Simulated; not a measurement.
# CsLuS2 (element-swapped structure): how the settings move a relaxation, part 3 of 4

Question: which choices in the input matter for CsLuS2 (element-swapped structure)?

Reference level DFT r2SCAN, plane waves, PAW, scalar-relativistic, no spin polarisation. The steps go on from the part before.

### Step 4. Changing settings: occupations.method fermi_dirac, occupations.width 0.2

input.yaml reads:

```yaml
crystal:
  lattice:
    - [4.078872, 0.0, 0.0]
    - [-2.039436, 3.532411, 0.0]
    - [0.0, -2.354938, 7.775015]
  atoms:
    - { symbol: S, position: [0.23179, 0.46358, 0.69537] }
    - { symbol: S, position: [0.76821, 0.53642, 0.30463] }
    - { symbol: Lu, position: [0.5, 0.0, 0.5] }
    - { symbol: Cs, position: [0.0, 0.0, 0.0] }
  symmetry: { tolerance: 0.0003 }
kpoints:
  mp_grid: { grid: [5, 5, 5], shift: [0, 0, 0] }
magnetization:
  spin_polarized: false
scf:
  occupations: { method: fermi_dirac, width: 0.2 }
hamiltonian:
  pseudopotentials: { kind: paw }
  xc: r2scan
basis:
  ecutwfc: 500
output:
  forces: true
  stress: true
  eigenvalues: true
relax:
  max_steps: 40
  cell: {}
```

Run with:

```bash
> dft run input.yaml --threads 1 --pin off --max-ram 2560MiB --backend cpu --events-out ev --progress --plain --runs-dir out
```

Output (excerpt; [...] marks lines left out):

```text
Warning: crystal.lattice misses the space group found at crystal.symmetry.tolerance 3.0e-4 in a digit that the deck types, which is why this is a warning: making the lattice exact moves one of its numbers by a whole unit of that number's last typed decimal, or more. The operation that it [...]
Warning: RAYON_NUM_THREADS=1 ignored (pool sized by the plan → 1); use --threads N
[...]
band count auto-derived: 30, from the close of a first SCF at 28 (N_el = 46.0; filled up to band 23; 28 by the electrons, moments and atoms)
[...]
Pseudopotentials: kind: paw
[...]
  F+E_penalty+E_count = -22249.60958634 eV   max|allowed force component| = 2.107e-3 eV/Å   (the final SCF, on the basis selected at the relaxed cell)
  cell:  # Å, volume = 111.2466 Å³
    - [3.998364734985071, 0.0, 0.0]
    - [-1.9991823674925355, 3.462685434092855, -5.938139708219143e-7]
    - [2.0071253132829295e-33, -2.3084555781276936, 8.035097160792397]
  atoms:
    - { symbol: S, position: [0.2262311026040426, 0.4524622052080852, 0.678693307812128] }
    - { symbol: S, position: [0.7737688973959576, 0.5475377947919148, 0.32130669218787206] }
    - { symbol: Lu, position: [0.5000000000000001, 0.0, 0.5] }
    - { symbol: Cs, position: [-1.3944670114784925e-19, -2.7889340229569817e-19, -4.183408671823864e-19] }
```

Wall time 65 s (1 thread of Arm Neoverse V2, shared host); peak memory 0.67 GiB.

Changing the smearing leaves the energy as it was (+0.2 meV/atom). Cost: 37 SCF cycles against 35.

### Step 5. Changed: dispersion d3bj

input.yaml reads:

```yaml
crystal:
  lattice:
    - [4.078872, 0.0, 0.0]
    - [-2.039436, 3.532411, 0.0]
    - [0.0, -2.354938, 7.775015]
  atoms:
    - { symbol: S, position: [0.23179, 0.46358, 0.69537] }
    - { symbol: S, position: [0.76821, 0.53642, 0.30463] }
    - { symbol: Lu, position: [0.5, 0.0, 0.5] }
    - { symbol: Cs, position: [0.0, 0.0, 0.0] }
  symmetry: { tolerance: 0.0003 }
kpoints:
  mp_grid: { grid: [5, 5, 5], shift: [0, 0, 0] }
magnetization:
  spin_polarized: false
scf:
  occupations: { method: cold, width: 0.0521 }
hamiltonian:
  pseudopotentials: { kind: paw }
  xc: r2scan
  dispersion: d3bj
basis:
  ecutwfc: 500
output:
  forces: true
  stress: true
  eigenvalues: true
  write_density: true
  write_potential: true
  elf: true
  volumetric_format: npy
relax:
  max_steps: 40
  cell: {}
```

Run with:

```bash
> dft run input.yaml --threads 1 --pin off --max-ram 2560MiB --backend cpu --events-out ev --progress --plain --runs-dir out
```

Output:

```text
Warning: crystal.lattice misses the space group found at crystal.symmetry.tolerance 3.0e-4 in a digit that the deck types, which is why this is a warning: making the lattice exact moves one of its numbers by a whole unit of that number's last typed decimal, or more. The operation that it misses by the most changes a squared length by the fraction 2.16e-6. The run uses the lattice that is a stretch of the typed one, with no rotation, onto the one that keeps every operation to a double's rounding (on a very oblique basis the stretch itself rounds by more); the deck's lattice vector that moved farthest moved by 2.52e-6 Å. To run the lattice as typed, set crystal.symmetry.tolerance under 2.15e-6, the least fraction by which an operation that the lattice misses changes a squared length (the same key also sets how far an atom may lie from its image, so lowering it can lose operations that the atoms keep only within it), or set crystal.symmetry.detect: false (a key that needs symmetry detection or time reversal refuses this as the deck is read). crystal.lattice made exact, in Å and degrees: [[4.078874441739126, 0.0, 0.0], [-2.039437220869563, 3.5324088853931013, -6.057708061426684e-7], [0.0, -2.3549379235958, 7.775015403847546]]. Pasted over the deck's crystal.lattice, beside positions in fractional coordinates, it runs the same cell (given as lengths and angles, that cell in the form's own orientation, a rigid turn of the misfit's size from the one run here, for which a checkpoint.post_process_only pass over this run's state can be refused: where this run relaxes nothing, give such a pass this deck's own crystal.lattice, as typed; behind a relaxation, as crystal.lattice, the state's own cell, identity.cell in its checkpoint.json), and a matrix so pasted ends this notice, except on a very skew basis of the lattice, where the rounding of the pasted numbers themselves can read as a misfit: the cell is then moved again, and that move is told again. The lattice as run is in this notice's lattice.as_run_ang field (Run.prep()["deck_notices"] in Python, the deck_notice line of an events file, deck_notices of dft run --dry-run=json, or deck_notices in record.json in the deck's checkpoint.write directory).
Warning: the engine holds no damping parameters fitted to this dispersion correction and functional, so the run takes those fitted to r2scan beside the three-body term, which d3bj leaves out (hamiltonian.dispersion, under Limitations)
Warning: RAYON_NUM_THREADS=1 ignored (pool sized by the plan → 1); use --threads N
[... 11 set-up lines as earlier in the session ...]
Crystal: 4 atoms, lattice volume = 112.024 Å³
Basis set: ecut = 500 eV, 2849 PW (Γ), exchange–correlation on 120×120×240 points (64 copies of the dense FFT grid, shifted against one another)
Bands: 28, of which v1, the nominal top of the filled ones, is band 23 counted from 1 (22 counted from 0)
[... 2 set-up lines as earlier in the session ...]
k-points: 19 of 125
[... 13 set-up lines as earlier in the session ...]
SCF iter   1: F=—  HF=-22249.947014 eV  |F-HF|=—  |Δ(HF+E_count)|=         —  Δρ=5.69e-3  dr2=2.43e-2  dr2_τ=2.01e-2  ethr=1.77e-3  ⟨swp⟩=6.5  Hψ=2309  notcnv=0
preconditioner: auto → Resta (q_TF=auto, 2.352 Å⁻¹)  ε∞=5.1  [insulator: Δε(μ)=2.624 eV  Ē_g=10.640 eV  σ=0.052 eV  W_gap=1.00  n_scr=28 (ndim 8)  ℏωp=21.6 eV  f_vac=0.024  D(μ)=0.00/eV (n_scr^D=0)  ε∞_Penn≈5.1]
SCF iter   2: F=—  HF=-22249.972033 eV  |F-HF|=—  |Δ(HF+E_count)|=   2.50e-2  S|Δr|=    0.00e0  Δρ=3.95e-3  dr2=1.34e-2  dr2_τ=2.82e-3  ethr=5.27e-5  ⟨swp⟩=3.0  Hψ=1253  notcnv=0  defer=19
SCF iter   3: F=—  HF=-22249.962372 eV  |F-HF|=—  |Δ(HF+E_count)|=   9.66e-3  S|Δr|=    0.00e0  Δρ=2.24e-3  dr2=4.19e-3  dr2_τ=1.92e-4  ethr=2.90e-5  ⟨swp⟩=2.0  Hψ=1024  notcnv=0  defer=19
SCF iter   4: F=—  HF=-22249.962115 eV  |F-HF|=—  |Δ(HF+E_count)|=   2.57e-4  S|Δr|=    0.00e0  Δρ=2.87e-4  dr2=1.24e-4  dr2_τ=1.19e-5  ethr=9.11e-6  ⟨swp⟩=2.0  Hψ=1121  notcnv=0  defer=19
SCF iter   5: F=—  HF=-22249.962126 eV  |F-HF|=—  |Δ(HF+E_count)|=   1.17e-5  S|Δr|=    0.00e0  Δρ=1.06e-4  dr2=1.48e-5  dr2_τ=7.84e-7  ethr=2.69e-7  ⟨swp⟩=2.0  Hψ=638  notcnv=0  defer=19
SCF iter   6: F=—  HF=-22249.962132 eV  |F-HF|=—  |Δ(HF+E_count)|=   5.46e-6  S|Δr|=    0.00e0  Δρ=2.53e-5  dr2=1.11e-6  dr2_τ=4.27e-8  ethr=3.22e-8  ⟨swp⟩=2.0  Hψ=950  notcnv=0  defer=19
SCF iter   7: F=-22249.962132 eV  HF=-22249.962132 eV  |F-HF|=6.36e-9  |Δ(HF+E_count)|=   3.70e-7  S|Δr|=    0.00e0  Δρ=5.78e-6  dr2=5.23e-8  dr2_τ=6.23e-9  ethr=2.17e-10  ⟨swp⟩=12.7  Hψ=4332  notcnv=0
SCF 1 converged in 7 iterations: F = -22249.962132 eV  dr2 = 5.23e-8
relax step   1: F+E_penalty+E_count = -22249.96213223 eV  Δ(F+E_penalty+E_count) = +0.000e0 eV  max|allowed force component| = 1.210e0 eV/Å  Δτ_max = 0.0000 Å  P = -2.355 GPa  Ω = 112.024 Å³  (7 SCF iters, dr2 threshold 1.00e-7 eV, accepted)
Crystal: 4 atoms, lattice volume = 108.560 Å³
Basis set: ecut = 500 eV, 2789 PW (Γ), exchange–correlation on 120×120×240 points (64 copies of the dense FFT grid, shifted against one another)
[... 2 set-up lines as earlier in the session ...]
iter 1 solved again at ethr=1.99e-4 eV; its pass at ethr=3.10e-3 eV (dr2=9.17e-2 eV) is discarded
SCF iter   1: F=—  HF=-22249.997206 eV  |F-HF|=—  |Δ(HF+E_count)|=         —  Δρ=5.88e-3  dr2=9.24e-2  dr2_τ=2.92e-1  ethr=1.99e-4  ⟨swp⟩=1.2  Hψ=3299  notcnv=0
preconditioner: auto → Resta (q_TF=auto, 2.364 Å⁻¹)  ε∞=5.4  [insulator: Δε(μ)=2.484 eV  Ē_g=10.423 eV  σ=0.052 eV  W_gap=1.00  n_scr=28 (ndim 8)  ℏωp=22.0 eV  f_vac=0.027  D(μ)=0.00/eV (n_scr^D=0)  ε∞_Penn≈5.4]
SCF iter   2: F=—  HF=-22250.099299 eV  |F-HF|=—  |Δ(HF+E_count)|=   1.02e-1  S|Δr|=    0.00e0  Δρ=2.99e-3  dr2=1.39e-2  dr2_τ=4.46e-4  ethr=1.99e-4  ⟨swp⟩=3.0  Hψ=1015  notcnv=0
SCF iter   3: F=—  HF=-22250.097319 eV  |F-HF|=—  |Δ(HF+E_count)|=   1.98e-3  S|Δr|=    0.00e0  Δρ=8.87e-4  dr2=2.33e-3  dr2_τ=4.39e-5  ethr=3.03e-5  ⟨swp⟩=2.4  Hψ=1024  notcnv=0  defer=11
SCF iter   4: F=—  HF=-22250.096918 eV  |F-HF|=—  |Δ(HF+E_count)|=   4.02e-4  S|Δr|=    0.00e0  Δρ=5.98e-4  dr2=5.34e-4  dr2_τ=4.06e-5  ethr=5.06e-6  ⟨swp⟩=2.0  Hψ=954  notcnv=0  defer=11
SCF iter   5: F=—  HF=-22250.096702 eV  |F-HF|=—  |Δ(HF+E_count)|=   2.15e-4  S|Δr|=    0.00e0  Δρ=2.54e-4  dr2=1.15e-4  dr2_τ=2.57e-6  ethr=1.16e-6  ⟨swp⟩=2.0  Hψ=928  notcnv=0  defer=11
SCF iter   6: F=—  HF=-22250.096705 eV  |F-HF|=—  |Δ(HF+E_count)|=   2.22e-6  S|Δr|=    0.00e0  Δρ=5.37e-5  dr2=6.21e-6  dr2_τ=2.17e-7  ethr=2.51e-7  ⟨swp⟩=2.1  Hψ=810  notcnv=0  defer=13
SCF iter   7: F=—  HF=-22250.096707 eV  |F-HF|=—  |Δ(HF+E_count)|=   1.89e-6  S|Δr|=    0.00e0  Δρ=2.05e-5  dr2=7.78e-7  dr2_τ=1.49e-8  ethr=1.35e-8  ⟨swp⟩=2.0  Hψ=796  notcnv=0  defer=14
SCF iter   8: F=-22250.096707 eV  HF=-22250.096707 eV  |F-HF|=1.30e-8  |Δ(HF+E_count)|=   1.88e-7  S|Δr|=    0.00e0  Δρ=4.96e-6  dr2=5.37e-8  dr2_τ=3.74e-9  ethr=8.70e-10  ⟨swp⟩=14.7  Hψ=5062  notcnv=0
SCF 2 converged in 8 iterations: F = -22250.096707 eV  dr2 = 5.37e-8
relax step   2: F+E_penalty+E_count = -22250.09670673 eV  Δ(F+E_penalty+E_count) = -1.346e-1 eV  max|allowed force component| = 7.607e-1 eV/Å  Δτ_max = 0.1943 Å  P = +1.718 GPa  Ω = 108.560 Å³  energy of the carried Pulay correction = +4.722e-4 eV  (8 SCF iters, dr2 threshold 4.00e-7 eV, accepted)
Crystal: 4 atoms, lattice volume = 109.625 Å³
Basis set: ecut = 500 eV, 2801 PW (Γ), exchange–correlation on 120×120×240 points (64 copies of the dense FFT grid, shifted against one another)
iter 1 solved again at ethr=1.64e-5 eV; its pass at ethr=3.10e-3 eV (dr2=7.54e-3 eV) is discarded
SCF iter   1: F=—  HF=-22250.153465 eV  |F-HF|=—  |Δ(HF+E_count)|=         —  Δρ=2.56e-3  dr2=7.67e-3  dr2_τ=5.21e-2  ethr=1.64e-5  ⟨swp⟩=2.0  Hψ=3574  notcnv=0
preconditioner: auto → Resta (q_TF=auto, 2.361 Å⁻¹)  ε∞=5.4  [insulator: Δε(μ)=2.546 eV  Ē_g=10.462 eV  σ=0.052 eV  W_gap=1.00  n_scr=28 (ndim 8)  ℏωp=21.9 eV  f_vac=0.025  D(μ)=0.00/eV (n_scr^D=0)  ε∞_Penn≈5.4]
SCF iter   2: F=—  HF=-22250.176932 eV  |F-HF|=—  |Δ(HF+E_count)|=   2.35e-2  S|Δr|=    0.00e0  Δρ=1.39e-3  dr2=2.32e-3  dr2_τ=6.02e-5  ethr=1.64e-5  ⟨swp⟩=2.0  Hψ=1064  notcnv=0
SCF iter   3: F=—  HF=-22250.176890 eV  |F-HF|=—  |Δ(HF+E_count)|=   4.15e-5  S|Δr|=    0.00e0  Δρ=3.96e-4  dr2=2.36e-4  dr2_τ=1.92e-5  ethr=5.04e-6  ⟨swp⟩=2.1  Hψ=875  notcnv=0
SCF iter   4: F=—  HF=-22250.176958 eV  |F-HF|=—  |Δ(HF+E_count)|=   6.76e-5  S|Δr|=    0.00e0  Δρ=2.50e-4  dr2=5.10e-5  dr2_τ=7.08e-6  ethr=5.14e-7  ⟨swp⟩=2.0  Hψ=969  notcnv=0
SCF iter   5: F=—  HF=-22250.176956 eV  |F-HF|=—  |Δ(HF+E_count)|=   2.43e-6  S|Δr|=    0.00e0  Δρ=1.33e-4  dr2=1.58e-5  dr2_τ=9.25e-7  ethr=1.11e-7  ⟨swp⟩=2.0  Hψ=929  notcnv=0
SCF iter   6: F=—  HF=-22250.176968 eV  |F-HF|=—  |Δ(HF+E_count)|=   1.19e-5  S|Δr|=    0.00e0  Δρ=2.39e-5  dr2=5.32e-7  dr2_τ=4.85e-8  ethr=3.43e-8  ⟨swp⟩=2.0  Hψ=969  notcnv=0
SCF iter   7: F=-22250.176968 eV  HF=-22250.176968 eV  |F-HF|=9.75e-10  |Δ(HF+E_count)|=   6.34e-7  S|Δr|=    0.00e0  Δρ=8.35e-6  dr2=9.19e-8  dr2_τ=4.14e-9  ethr=8.70e-10  ⟨swp⟩=11.3  Hψ=5013  notcnv=0
SCF 3 converged in 7 iterations: F = -22250.176968 eV  dr2 = 9.19e-8
relax step   3: F+E_penalty+E_count = -22250.17696818 eV  Δ(F+E_penalty+E_count) = -8.026e-2 eV  max|allowed force component| = 3.563e-2 eV/Å  Δτ_max = 0.0751 Å  P = -0.135 GPa  Ω = 109.625 Å³  energy of the carried Pulay correction = +3.255e-4 eV  (7 SCF iters, dr2 threshold 4.00e-7 eV, accepted)
Crystal: 4 atoms, lattice volume = 109.407 Å³
iter 1 solved again at ethr=5.10e-7 eV; its pass at ethr=3.10e-3 eV (dr2=2.35e-4 eV) is discarded
SCF iter   1: F=—  HF=-22250.177028 eV  |F-HF|=—  |Δ(HF+E_count)|=         —  Δρ=2.58e-4  dr2=1.98e-4  dr2_τ=5.50e-4  ethr=5.10e-7  ⟨swp⟩=3.0  Hψ=3087  notcnv=0
preconditioner: auto → Resta (q_TF=auto, 2.361 Å⁻¹)  ε∞=5.4  [insulator: Δε(μ)=2.516 eV  Ē_g=10.475 eV  σ=0.052 eV  W_gap=1.00  n_scr=30 (ndim 8)  ℏωp=21.9 eV  f_vac=0.024  D(μ)=0.00/eV (n_scr^D=0)  ε∞_Penn≈5.4]
SCF iter   2: F=—  HF=-22250.177633 eV  |F-HF|=—  |Δ(HF+E_count)|=   6.05e-4  S|Δr|=    0.00e0  Δρ=1.38e-4  dr2=3.99e-5  dr2_τ=1.08e-6  ethr=4.31e-7  ⟨swp⟩=2.0  Hψ=969  notcnv=0
SCF iter   3: F=—  HF=-22250.177629 eV  |F-HF|=—  |Δ(HF+E_count)|=   3.76e-6  S|Δr|=    0.00e0  Δρ=4.84e-5  dr2=4.17e-6  dr2_τ=1.25e-7  ethr=8.68e-8  ⟨swp⟩=2.0  Hψ=779  notcnv=0
SCF iter   4: F=—  HF=-22250.177629 eV  |F-HF|=—  |Δ(HF+E_count)|=   3.21e-7  S|Δr|=    0.00e0  Δρ=3.71e-5  dr2=1.42e-6  dr2_τ=1.51e-7  ethr=9.07e-9  ⟨swp⟩=2.0  Hψ=969  notcnv=0
SCF iter   5: F=—  HF=-22250.177629 eV  |F-HF|=—  |Δ(HF+E_count)|=   2.93e-7  S|Δr|=    0.00e0  Δρ=1.31e-5  dr2=2.46e-7  dr2_τ=1.66e-8  ethr=3.08e-9  ⟨swp⟩=2.0  Hψ=946  notcnv=0
SCF iter   6: F=-22250.177629 eV  HF=-22250.177629 eV  |F-HF|=1.92e-9  |Δ(HF+E_count)|=   6.86e-8  S|Δr|=    0.00e0  Δρ=3.27e-6  dr2=1.85e-8  dr2_τ=4.26e-10  ethr=3.65e-10  ⟨swp⟩=10.4  Hψ=4263  notcnv=0
SCF 4 converged in 6 iterations: F = -22250.177629 eV  dr2 = 1.85e-8
relax step   4: F+E_penalty+E_count = -22250.17762889 eV  Δ(F+E_penalty+E_count) = -6.607e-4 eV  max|allowed force component| = 1.399e-3 eV/Å  Δτ_max = 0.0025 Å  P = -0.002 GPa  Ω = 109.407 Å³  energy of the carried Pulay correction = +3.554e-4 eV  (6 SCF iters, dr2 threshold 1.68e-7 eV, accepted)
Basis set: ecut = 500 eV, 2801 PW (Γ), exchange–correlation on 120×120×256 points (64 copies of the dense FFT grid, shifted against one another)
[... 1 set-up line as earlier in the session ...]
iter 1 solved again at ethr=1.35e-7 eV; its pass at ethr=3.10e-3 eV (dr2=6.19e-5 eV) is discarded
SCF iter   1: F=—  HF=-22250.177342 eV  |F-HF|=—  |Δ(HF+E_count)|=         —  Δρ=5.47e-5  dr2=3.03e-7  dr2_τ=2.18e-6  ethr=1.35e-7  ⟨swp⟩=3.7  Hψ=3995  notcnv=0
preconditioner: auto → Resta (q_TF=auto, 2.361 Å⁻¹)  ε∞=5.4  [insulator: Δε(μ)=2.513 eV  Ē_g=10.473 eV  σ=0.052 eV  W_gap=1.00  n_scr=30 (ndim 8)  ℏωp=21.9 eV  f_vac=0.024  D(μ)=-0.00/eV (n_scr^D=0)  ε∞_Penn≈5.4]
SCF iter   2: F=—  HF=-22250.177343 eV  |F-HF|=—  |Δ(HF+E_count)|=   9.42e-7  S|Δr|=    0.00e0  Δρ=2.69e-5  dr2=7.59e-8  dr2_τ=1.05e-7  ethr=6.58e-10  ⟨swp⟩=2.0  Hψ=969  notcnv=0
SCF iter   3: F=—  HF=-22250.177343 eV  |F-HF|=—  |Δ(HF+E_count)|=   3.39e-7  S|Δr|=    0.00e0  Δρ=5.11e-6  dr2=1.49e-8  dr2_τ=2.29e-9  ethr=1.65e-10  ⟨swp⟩=2.0  Hψ=969  notcnv=0
SCF iter   4: F=—  HF=-22250.177343 eV  |F-HF|=—  |Δ(HF+E_count)|=   1.10e-8  S|Δr|=    0.00e0  Δρ=2.27e-6  dr2=2.13e-9  dr2_τ=2.85e-10  ethr=3.23e-11  ⟨swp⟩=2.0  Hψ=969  notcnv=0
SCF iter   5: F=—  HF=-22250.177343 eV  |F-HF|=—  |Δ(HF+E_count)|=  5.60e-10  S|Δr|=    0.00e0  Δρ=4.87e-7  dr2=2.43e-10  dr2_τ=3.06e-11  ethr=4.63e-12  ⟨swp⟩=2.0  Hψ=969  notcnv=0
SCF iter   6: F=—  HF=-22250.177343 eV  |F-HF|=—  |Δ(HF+E_count)|=    0.00e0  S|Δr|=    0.00e0  Δρ=1.45e-7  dr2=4.35e-11  dr2_τ=8.99e-13  ethr=1.00e-12  ⟨swp⟩=2.0  Hψ=667  notcnv=0
SCF iter   7: F=-22250.177343 eV  HF=-22250.177343 eV  |F-HF|=3.64e-12  |Δ(HF+E_count)|=  7.28e-12  S|Δr|=    0.00e0  Δρ=5.13e-8  dr2=3.02e-12  dr2_τ=6.51e-13  ethr=1.00e-12  ⟨swp⟩=6.0  Hψ=2527  notcnv=0
SCF 5 converged in 7 iterations: F = -22250.177343 eV  dr2 = 3.02e-12
relax step   5: F+E_penalty+E_count = -22250.17734338 eV  Δ(F+E_penalty+E_count) = +2.855e-4 eV  max|allowed force component| = 1.351e-3 eV/Å  Δτ_max = 0.0000 Å  P = -0.003 GPa  Ω = 109.407 Å³  stress off target by 3.50e-2 GPa  SCF on the basis re-selected at this cell (its energy is not comparable with the rows above)  (7 SCF iters)
basis re-selected at this cell: Δ(F+E_penalty+E_count) = +2.855e-4 eV, ΔP = -0.002 GPa vs the last step (what re-selecting the basis moved, of the pressure what is left beyond the Pulay correction that the steps carried, after the strain that the cell walked since its last selection, with what the two solves' SCF thresholds leave and, on support functions, any second-order correction that the steps lacked; it is no measure of the basis error at this ecutwfc). The dense FFT grid was sized anew with the basis: this SCF ran on 30×30×64 points, the steps before it on 30×30×60, so part of this shift can come from that change (see relax.cell in the input reference). This SCF's stress stands 3.50e-2 GPa from its target on what of the cell is left free (relax.cell.stress_tol is 5.00e-2 GPa) and its largest allowed force component is 1.35e-3 eV/Å (relax.f_tol is 1.00e-2 eV/Å): within both
SCF converged after 7 iterations
Stability not checked: this state was not tested for a lower state beside it, because cold or Methfessel-Paxton smearing, or corrected tetrahedra, fill the levels in a way that the test cannot read (fill_not_monotonic; see scf.lower_state_search)
Free energy (F): -22250.177343 eV
Harris-Foulkes:  -22250.177343 eV  (|F-HF|=3.64e-12)
Internal energy: -22250.177343 eV  (E = F + TS)
E sigma→0 (E₀):  -22250.177343 eV
Fermi energy:    8.796850 eV
Step filling:    the computed levels leave a gap of 2.5131 eV = 48.2 smearing widths at the electron count; against every level under it full and every level over it empty, smearing changes F+E_penalty+E_count by +1.19e-257 meV and its σ→0 estimate by -1.29e-253 meV
--- Per-component energies (eV) ---
  E_band       = -136.792237
  E_kinetic    = 777.836274
  E_local      = -9876.225112  (includes V_loc(G=0)·N_el)
  E_nonlocal   = 655.093902
  E_hartree    = 4282.031377
  E_xc         = -564.222751
  E_vxc        = -623.268056  (∫ρ·V_xc dr)
  E_paw        = -13695.174134  (= ΣΔE_a)
  E_vpaw       = 334.518055  (= ΣTr[D̂ρ^β])
  E_aug_tail   = 0.000016  (compensation charges beyond the density's cutoff)
  E_vtau       = 31.190031  (kinetic-family band-sum trace: ∫τ·v_τ [+ j·A + Jᵃ·Aᵃ] dr)
  E_ewald      = -3829.451903
  E_disp       = -0.572881  (pairwise vdW)
  E_core_change = 0.507869  (= ΣΔE_core)
  E_smearing   = 0.000000  (= −TS)
  E_closure    = 0.000000  (closes the sum)
  Σ components = -22250.177343   (vs F -22250.177343, Δ=0.00e0)
--- Forces (eV/Å), atoms counted from 1 ---
  atom   1  S      0.00000000    -0.00000000    -0.00135137
  atom   2  S      0.00000000     0.00000000     0.00135137
  atom   3  Lu    -0.00000000     0.00000000     0.00000000
  atom   4  Cs     0.00000000    -0.00000000     0.00000000
  max |Σ_I F_I| component: 1.68e-29 eV/Å
--- Stress (GPa, compression-positive) ---
        0.012421       0.000000       0.000000
       -0.000000       0.012421      -0.000000
        0.000000      -0.000000      -0.034990
  P = ⅓ Tr σ = -0.0034 GPa (-0.034 kbar)
--- Band table (eV; the first three rows and the last of 19) ---
  k-point 0: bands = ["-48.9812", "-19.0700", "-18.9535", "-18.9535", "-14.4422", "-4.6891", "-4.0126", "-0.4784", "-0.2094", "-0.2094", "3.8542", "3.8542", "3.8854", "3.9086", "3.9232", "3.9232", "3.9563", "4.3680", "5.7502", "5.7502", "7.3829", "7.5041", "7.5041", "10.8210", "11.6754", "11.6754", "11.8067", "13.2754"]
  k-point 1: bands = ["-48.9812", "-19.0700", "-18.9535", "-18.9535", "-14.4420", "-4.7542", "-3.9147", "-0.5472", "-0.2095", "-0.2095", "3.8539", "3.8539", "3.8707", "3.9085", "3.9232", "3.9232", "3.9563", "4.5362", "5.7620", "5.7620", "7.1515", "7.4766", "7.4766", "10.9454", "11.7030", "11.7030", "11.8432", "13.3072"]
  k-point 2: bands = ["-48.9812", "-19.0700", "-18.9535", "-18.9535", "-14.4417", "-4.8364", "-3.7763", "-0.6590", "-0.2096", "-0.2096", "3.8534", "3.8534", "3.8569", "3.9085", "3.9231", "3.9231", "3.9563", "4.8475", "5.7817", "5.7817", "6.7480", "7.4320", "7.4320", "11.1281", "11.7500", "11.7500", "11.8155", "13.4244"]
  k-point 18: bands = ["-48.9780", "-19.0623", "-19.0402", "-19.0076", "-14.1938", "-3.9578", "-3.7963", "-1.5163", "-0.9432", "-0.5737", "3.8632", "3.8792", "3.9030", "3.9049", "3.9225", "3.9292", "3.9341", "4.4633", "5.0209", "5.6923", "5.8778", "6.2743", "6.4357", "11.3587", "12.1604", "12.7627", "12.9335", "14.0719"]
--- Relaxed structure (4 steps of the walk, 4 accepted, 1 SCFs on fresh bases) ---
  F+E_penalty+E_count = -22250.17734338 eV   max|allowed force component| = 1.351e-3 eV/Å   (the final SCF, on the basis selected at the relaxed cell)
  cell:  # Å, volume = 109.4072 Å³
    - [3.9738550251433096, 0.0, -1.3036668705289232e-33]
    - [-1.9869275125716548, 3.441459402730504, -5.901739306815855e-7]
    - [-2.4850066224461578e-33, -2.2943048965678807, 8.000021603884466]
  atoms:
    - { symbol: S, position: [0.22657000032891583, 0.45314000065783167, 0.6797100009867474] }
    - { symbol: S, position: [0.7734299996710843, 0.5468599993421686, 0.32028999901325267] }
    - { symbol: Lu, position: [0.5, 5.551115123125783e-17, 0.5] }
    - { symbol: Cs, position: [1.7745619503889512e-25, 3.5491239040560545e-25, 2.7652107896742214e-32] }
```

Run time: 62 s. Hardware: 1 thread of Arm Neoverse V2, shared host; peak memory 0.68 GiB.

The energy moves by -142.0 meV/atom, nearly all of it the dispersion term itself (-143.2 meV/atom); that offset belongs to the model and is no gain or loss of stability; the gap on the mesh goes from 2.55 to 2.51 eV and the final volume goes from 111.25 to 109.41 Å³. The damping parameters are borrowed, as the log notes.

[end of part 3 of 4]
